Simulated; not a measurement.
**BiAs: a trial structure relaxed**

Where does BiAs go from the start given, CuAu (L1_0) type (P4/mmm, No. 123)?

Program: an electronic-structure code. Level of theory: DFT PBE, scalar-relativistic, plane waves, PAW. These are calculated values, not measurements.

### 1 Starting point

It takes space group P4/mmm (No. 123, tetragonal). Conventional cell: a = 3.453 Å, b = 3.453 Å, c = 4.526 Å, α = 90.00°, β = 90.00°, γ = 90.00°. Bi (site symmetry 4/mmm) has 8 As at 3.33 Å and 4 Bi at 3.45 Å as nearest neighbours. 

As a file:

```cif
data_structure
_symmetry_space_group_name_H-M 'P 1'
_symmetry_Int_Tables_number 1
_cell_length_a 3.4531
_cell_length_b 3.4531
_cell_length_c 4.5260
_cell_angle_alpha 90.000
_cell_angle_beta 90.000
_cell_angle_gamma 90.000
_cell_volume 53.97
loop_
_atom_site_label
_atom_site_type_symbol
_atom_site_fract_x
_atom_site_fract_y
_atom_site_fract_z
_atom_site_occupancy
Bi1 Bi 0.50000 0.50000 0.50000 1
As1 As 0.00000 0.00000 0.00000 1
```

### 2 A first look at the start

The input, input.yaml:

```yaml
crystal:
  lattice:
    - [3.4530635289, 0.0, 0.0]
    - [0.0, 3.4530635289, 0.0]
    - [0.0, 0.0, 4.5259796968]
  atoms:
    - { symbol: Bi, position: [0.5, 0.5, 0.5] }
    - { symbol: As, position: [0.0, 0.0, 0.0] }
basis:
  ecutwfc: 420
kpoints:
  mp_grid: { grid: [6, 6, 4] }
hamiltonian:
  xc: pbe
scf:
  occupations: { method: gaussian, width: 0.1 }
  lower_state_search: "off"
output:
  forces: true
  stress: true
  eigenvalues: true
```

The run is started by

```console
> dft run input.yaml --threads 1 --pin off --max-ram 2560MiB --backend cpu --events-out ev --progress --plain --runs-dir out
```

Standard output, shortened:

```text
Warning: RAYON_NUM_THREADS=1 ignored (pool sized by the plan → 1); use --threads N
[...]
Pseudopotentials: kind: paw
Pseudopotential: Bi, paw, valence charge 15, recommended cutoff 420 eV (normal), Bi.paw
Pseudopotential: As, paw, valence charge 15, recommended cutoff 420 eV (normal), As.paw
Functional definition: PBE
[...]
Crystal: 2 atoms, lattice volume = 53.966 Å³
Basis set: ecut = 420 eV, 1035 PW (Γ), exchange–correlation on 48×48×64 points (8 copies of the dense FFT grid, shifted against one another)
Bands: 19, of which v1, the nominal top of the filled ones, is band 15 counted from 1 (14 counted from 0)
Symmetry: 16 space group operations
Space group: P4/mmm (ITA 123), of the structure as read, at distance tolerance 3.8e-5 Å
[...]
SCF converged after 8 iterations
Free energy (F): -17251.907015 eV
[...]
E sigma→0 (E₀):  -17251.904130 eV
Entropy (-TS):   -0.005770 eV (-2.885 meV/atom)
Fermi energy:    10.839142 eV
[...]
--- Forces (eV/Å), atoms counted from 1 ---
  atom   1  Bi     0.00000000     0.00000000     0.00000000
  atom   2  As    -0.00000000     0.00000000     0.00000000
[...]
--- Stress (GPa, compression-positive) ---
       -2.266335       0.000000       0.000000
        0.000000      -2.266335       0.000000
        0.000000       0.000000      -4.910225
  P = ⅓ Tr σ = -3.1476 GPa (-31.476 kbar)
--- Band table (eV; the first three rows and the last of 30) ---
  k-point 0: bands = ["-24.9434", "-24.9382", "-24.9316", "-24.9316", "-24.9299", "-12.5421", "-12.4444", "-12.3679", "-12.3679", "-12.3580", "-2.7627", "2.0572", "6.7799", "10.6441", "10.6441", "14.9429", "15.5513", "15.7309", "15.7309"]
[...]
```

It took 2.4 s on 1 thread of Arm Neoverse V1, shared host; peak memory 0.32 GiB.

The probe gives pressure -3.1 GPa, largest force 0.00 eV/Å, gap on this mesh none (metal). The gap decides the next run's mesh: 16×16×12 points.

[end of part 1 of 3]
